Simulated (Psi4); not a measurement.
# O2V (VO2): UPBE/6-31G(d) (spherical functions, sweep point 3)

What is the vertical ionisation energy of O2V (VO2) at UPBE/6-31G* (spherical functions, sweep point 3)? Input form: a Python script.

Program for the calculation: Psi4 1.11.

### 1 The system as given

O2V has 3 atoms, charge 0, and is taken as a doublet. SMILES: `[O]=[V]=[O]`. The shape comes from GFN2-xTB, which is rough for such elements, and wasn't checked as a minimum.

Bond lengths: V1–O2 1.526 Å, V1–O3 1.526 Å. Angles: O2–V1–O3 109.9°.

### 2 The energy at UPBE/6-31G(d) (spherical functions, sweep point 3)

calc.py

```python
import psi4

psi4.set_memory('1600 MB')
psi4.set_num_threads(1)
psi4.set_output_file('o2v.out', False)

molecule = psi4.geometry("""
0 2
V      0.00833369    -0.01086593    -1.10373234
O      2.35609163    -0.03530008     0.57016817
O     -2.36442533     0.04616601     0.53354527
units bohr
symmetry c1
""")

psi4.set_options({
    'basis': '6-31G*',
    'reference': 'uks',
    'puream': True,
    'scf_type': 'pk',
    'dft_radial_points': 35,
    'dft_spherical_points': 110,
    'maxiter': 150,
})

energy_value, wavefunction = psi4.energy('pbe', return_wfn=True)
print(f'total energy {energy_value:.8f} hartree = {energy_value * 27.211386:.5f} eV')
```

Started as:

```bash
$ python calc.py
```

o2v.out:

```text
Psi4 1.11 release

   => Loading Basis Set <=

    Name: 6-31G*
    Role: ORBITAL
    Keyword: BASIS

         ---------------------------------------------------------
                                   SCF
                              UKS Reference
                        1 Threads,   1525 MiB Core
         ---------------------------------------------------------

  ==> Geometry <==

    Molecular point group: c1
    Full point group: Cs

    Geometry (in Bohr), charge = 0, multiplicity = 2:

       Center              X                  Y                   Z               Mass
    ------------   -----------------  -----------------  -----------------  -----------------
         V           -0.004930032417    -0.638636093060    -0.000000000000    50.943957040000
         O           -2.352758829672     1.035343365798    -0.000000000000    15.994914619570
         O            2.368461030380     0.998718738494     0.000000000000    15.994914619570

  Running in c1 symmetry.

  Rotational constants: A =      1.11750  B =      0.33768  C =      0.25932 [cm^-1]
  Rotational constants: A =  33501.93479  B =  10123.44711  C =   7774.26008 [MHz]
  Nuclear repulsion =  141.180859244016830

  Charge       = 0
  Multiplicity = 2
  Electrons    = 39
  Nalpha       = 20
  Nbeta        = 19

  ==> Algorithm <==

  SCF Algorithm Type is PK.
  DIIS enabled.
  MOM disabled.
  Fractional occupation disabled.
  Guess Type is SAD.
  Energy threshold   = 1.00e-06
  Density threshold  = 1.00e-06
  Integral threshold = 1.00e-12

  ==> Primary Basis <==

  Basis Set: 6-31G*
    Blend: 6-31G*
    Number of shells: 24
    Number of basis functions: 62
    Number of Cartesian functions: 69
    Spherical Harmonics?: true
    Max angular momentum: 3

  ==> DFT Potential <==

   => LibXC <=

    Version 7.1.2

   => Composite Functional: PBE <=

    PBE GGA Exchange-Correlation Functional

[... 83 lines left out ...]
                        Total Energy        Delta E     RMS |[F,P]|
[... 2 lines left out ...]
   @UKS iter   1: -1093.63302970760196   -3.24038e-01   1.48128e-02 DIIS/ADIIS
[... 1 line left out ...]
   @UKS iter   3: -1093.41760518337492   -3.74697e+00   1.67099e-02 DIIS/ADIIS
[... 1 line left out ...]
   @UKS iter   5: -1093.97639040022500   -2.54998e-01   4.11106e-03 DIIS/ADIIS
[... 1 line left out ...]
   @UKS iter   7: -1093.99917307431224   -4.53496e-03   4.59318e-04 DIIS/ADIIS
[... 1 line left out ...]
   @UKS iter   9: -1093.99945449574921   -1.37629e-04   1.06750e-04 DIIS/ADIIS
[... 1 line left out ...]
   @UKS iter  11: -1093.99947245814178   -2.78187e-07   2.56749e-06 DIIS
[... 1 line left out ...]
   @UKS iter  13: -1093.99947250824221   -1.05435e-08   2.22103e-07 DIIS
[... 9 lines left out ...]
   @Spin Contamination Metric:   6.838458831E-03
[... 1 line left out ...]
   @S^2 Observed:                7.568384588E-01
[... 1 line left out ...]
   @S   Observed:                5.000000000E-01
[... 22 lines left out ...]
    Beta Occupied:

       1A   -195.669549     2A    -21.860438     3A    -18.773847
       4A    -18.773819     5A    -18.445989     6A    -18.440580
       7A    -18.438986     8A     -2.513243     9A     -1.608355
      10A     -1.604918    11A     -1.573374    12A     -0.816249
      13A     -0.801230    14A     -0.350128    15A     -0.337867
      16A     -0.324320    17A     -0.308676    18A     -0.291020
      19A     -0.246415

    Beta Virtual:

      20A     -0.124410    21A     -0.122608    22A     -0.109771
      23A     -0.061644    24A      0.000571    25A      0.011692
      26A      0.022711    27A      0.042083    28A      0.049166
[... 10 lines of this table left out ...]
      59A      2.542900    60A      2.655613    61A      2.705511
      62A      2.788524

    Final Occupation by Irrep:
              A
    DOCC [    19 ]
    SOCC [     1 ]
    NA   [    20 ]
    NB   [    19 ]

  @UKS Final Energy: -1093.99947250824221

   => Energetics <=

    Nuclear Repulsion Energy =            141.1808592440168297
    One-Electron Energy =               -1783.8718682052619897
    Two-Electron Energy =                 610.7648967860707216
    DFT Exchange-Correlation Energy =     -62.0733603330676829
    Empirical Dispersion Energy =           0.0000000000000000
    VV10 Nonlocal Energy =                  0.0000000000000000
    Total Energy =                      -1093.9994725082422065

  UHF NO Occupations:
  HONO-2 :   18  A 1.9992398
  HONO-1 :   19  A 1.9985972
  HONO-0 :   20  A 1.0000000
  LUNO+0 :   21  A 0.0014028
  LUNO+1 :   22  A 0.0007602
  LUNO+2 :   23  A 0.0006350
  LUNO+3 :   24  A 0.0002865

Computation Completed

Properties will be evaluated at   0.000000,   0.000000,   0.000000 [a0]

Properties computed using the SCF density matrix

 Multipole Moments:

 ------------------------------------------------------------------------------------
     Multipole            Electronic (a.u.)      Nuclear  (a.u.)        Total (a.u.)
 ------------------------------------------------------------------------------------

 L = 1.  Multiply by 2.5417464519 to convert [e a0] to [Debye]
 Dipole X            :         -0.0230778            0.0122269           -0.0108510
 Dipole Y            :         -3.0001360            1.5838667           -1.4162693
 Dipole Z            :         -0.0000000            0.0000000           -0.0000000
 Magnitude           :                                                    1.4163109

 ------------------------------------------------------------------------------------

	total time  =          4 seconds =       0.07 minutes
```

On the terminal:

```text
total energy -1093.99947251 hartree = -29769.24193 eV
```

It took 5.1 s on 1 thread of Intel Xeon Platinum 8259CL at 2.50GHz (Skylake/Cascade Lake), shared host; peak memory 0.26 GiB.

### 3 The singlet cation at the same level

o2v.py

```python
import psi4

psi4.set_memory(1600000000)
psi4.set_num_threads(1)
psi4.core.set_output_file('o2v.out', False)

mol = psi4.geometry("""
1 1
V      0.00833369    -0.01086593    -1.10373234
O      2.35609163    -0.03530008     0.57016817
O     -2.36442533     0.04616601     0.53354527
units bohr
symmetry c1
""")

options = {'basis': '6-31G*', 'puream': True, 'scf_type': 'pk', 'dft_radial_points': 35, 'dft_spherical_points': 110}
psi4.set_options(options)

e, wfn = psi4.energy("PBE", molecule=mol, return_wfn=True)
print(f'PBE energy: {e:.10f} Eh')
```

Started as:

```bash
$ python o2v.py
```

o2v.out:

```text
=> Loading Basis Set <=

    Name: 6-31G*
    Role: ORBITAL
    Keyword: BASIS

         ---------------------------------------------------------
                                   SCF
                              RKS Reference
                        1 Threads,   1525 MiB Core
         ---------------------------------------------------------

  ==> Geometry <==

    Molecular point group: c1
    Full point group: Cs

    Geometry (in Bohr), charge = 1, multiplicity = 1:

       Center              X                  Y                   Z               Mass
    ------------   -----------------  -----------------  -----------------  -----------------
         V           -0.004930032417    -0.638636093060    -0.000000000000    50.943957040000
         O           -2.352758829672     1.035343365798    -0.000000000000    15.994914619570
         O            2.368461030380     0.998718738494     0.000000000000    15.994914619570

  Running in c1 symmetry.

  Rotational constants: A =      1.11750  B =      0.33768  C =      0.25932 [cm^-1]
  Rotational constants: A =  33501.93479  B =  10123.44711  C =   7774.26008 [MHz]
  Nuclear repulsion =  141.180859244016830

  Charge       = 1
  Multiplicity = 1
  Electrons    = 38
  Nalpha       = 19
  Nbeta        = 19

  ==> Algorithm <==

  SCF Algorithm Type is PK.
  DIIS enabled.
  MOM disabled.
  Fractional occupation disabled.
  Guess Type is SAD.
  Energy threshold   = 1.00e-06
  Density threshold  = 1.00e-06
  Integral threshold = 1.00e-12

  ==> Primary Basis <==

  Basis Set: 6-31G*
    Blend: 6-31G*
    Number of shells: 24
    Number of basis functions: 62
    Number of Cartesian functions: 69
    Spherical Harmonics?: true
    Max angular momentum: 3

  ==> DFT Potential <==

   => LibXC <=

    Version 7.1.2

   => Composite Functional: PBE <=

    PBE GGA Exchange-Correlation Functional

[... 35 lines left out ...]
    Weights Tolerance      =       1.00E-15
[... 47 lines left out ...]
                        Total Energy        Delta E     RMS |[F,P]|
[... 1 line left out ...]
   @RKS iter SAD: -1093.30899217847787   -1.09331e+03   0.00000e+00
   @RKS iter   1: -1093.39460159958958   -8.56094e-02   1.57329e-02 DIIS/ADIIS
   @RKS iter   2: -1078.69388004537450    1.47007e+01   9.17313e-02 DIIS/ADIIS
   @RKS iter   3: -1092.01571157341709   -1.33218e+01   3.88682e-02 DIIS/ADIIS
   @RKS iter   4: -1093.61873570488342   -1.60302e+00   8.76898e-03 DIIS/ADIIS
   @RKS iter   5: -1093.71219596203991   -9.34603e-02   3.78002e-04 DIIS/ADIIS
   @RKS iter   6: -1093.71235258979982   -1.56628e-04   1.58474e-04 DIIS/ADIIS
   @RKS iter   7: -1093.71236222932589   -9.63953e-06   1.31813e-04 DIIS/ADIIS
   @RKS iter   8: -1093.71237328272900   -1.10534e-05   8.85303e-05 DIIS
   @RKS iter   9: -1093.71238513341541   -1.18507e-05   3.66098e-06 DIIS
   @RKS iter  10: -1093.71238514934021   -1.59248e-08   1.07572e-06 DIIS
   @RKS iter  11: -1093.71238515068694   -1.34673e-09   3.49330e-07 DIIS
  Energy and wave function converged.
[... 1 line left out ...]
  ==> Post-Iterations <==

   Electrons on quadrature grid:
      Ntotal   =   37.9984572753 ; deviation = -1.543e-03

    Orbital Energies [Eh]
    ---------------------

    Doubly Occupied:

       1A   -195.986665     2A    -22.174126     3A    -19.070517
       4A    -19.070490     5A    -18.757738     6A    -18.756527
       7A    -18.752174     8A     -2.831145     9A     -1.921936
      10A     -1.915315    11A     -1.900978    12A     -1.102200
      13A     -1.087932    14A     -0.635918    15A     -0.624870
      16A     -0.615427    17A     -0.595367    18A     -0.579629
      19A     -0.524262

    Virtual:

      20A     -0.426328    21A     -0.423998    22A     -0.378483
      23A     -0.365312    24A     -0.282396    25A     -0.242333
      26A     -0.183562    27A     -0.128476    28A     -0.124707
[... 10 lines of this table left out ...]
      59A      2.236391    60A      2.365256    61A      2.409115
      62A      2.498169

    Final Occupation by Irrep:
              A
    DOCC [    19 ]
    NA   [    19 ]
    NB   [    19 ]

  @RKS Final Energy: -1093.71238515068694

   => Energetics <=

    Nuclear Repulsion Energy =            141.1808592440168297
    One-Electron Energy =               -1772.3344554803134088
    Two-Electron Energy =                 599.2162198224468739
    DFT Exchange-Correlation Energy =     -61.7750087368371510
    Empirical Dispersion Energy =           0.0000000000000000
    VV10 Nonlocal Energy =                  0.0000000000000000
    Total Energy =                      -1093.7123851506869414

Computation Completed

Properties will be evaluated at   0.000000,   0.000000,   0.000000 [a0]

Properties computed using the SCF density matrix

 Multipole Moments:

 ------------------------------------------------------------------------------------
     Multipole            Electronic (a.u.)      Nuclear  (a.u.)        Total (a.u.)
 ------------------------------------------------------------------------------------

 L = 1.  Multiply by 2.5417464519 to convert [e a0] to [Debye]
 Dipole X            :         -0.0265721            0.0122269           -0.0143452
 Dipole Y            :         -3.4484288            1.5838667           -1.8645621
 Dipole Z            :         -0.0000000            0.0000000           -0.0000000
 Magnitude           :                                                    1.8646173

 ------------------------------------------------------------------------------------

	total time  =          2 seconds =       0.03 minutes
```

The script printed:

```text
PBE energy: -1093.7123851507 Eh
```

Wall time 4.8 s (1 thread of Intel Xeon Platinum 8259CL at 2.50GHz (Skylake/Cascade Lake), shared host); peak memory 0.26 GiB.

### 4 What came out

At UPBE/6-31G* (spherical functions, sweep point 3):

| quantity | value |
| --- | --- |
| doublet O2V: total energy | -1093.99947 Eh |
| doublet O2V: dipole moment | 3.60 D |
| doublet O2V: HOMO energy (highest over α and β) | -4.51 eV |
| doublet O2V: LUMO energy (lowest over α and β) | -3.87 eV |
| doublet O2V: ⟨S²⟩ | 0.757 |
| singlet cation: total energy | -1093.71239 Eh |
| singlet cation: HOMO energy | -14.27 eV |
| singlet cation: LUMO energy | -11.60 eV |
| singlet cation: HOMO–LUMO gap | 2.66 eV |
| vertical ionisation energy (to the singlet cation) | 7.812 eV |

In words: The vertical ionisation energy comes to 7.81 eV (754 kJ/mol). The negative HOMO energy of the first species, 4.51 eV, lies 3.30 eV below that difference.
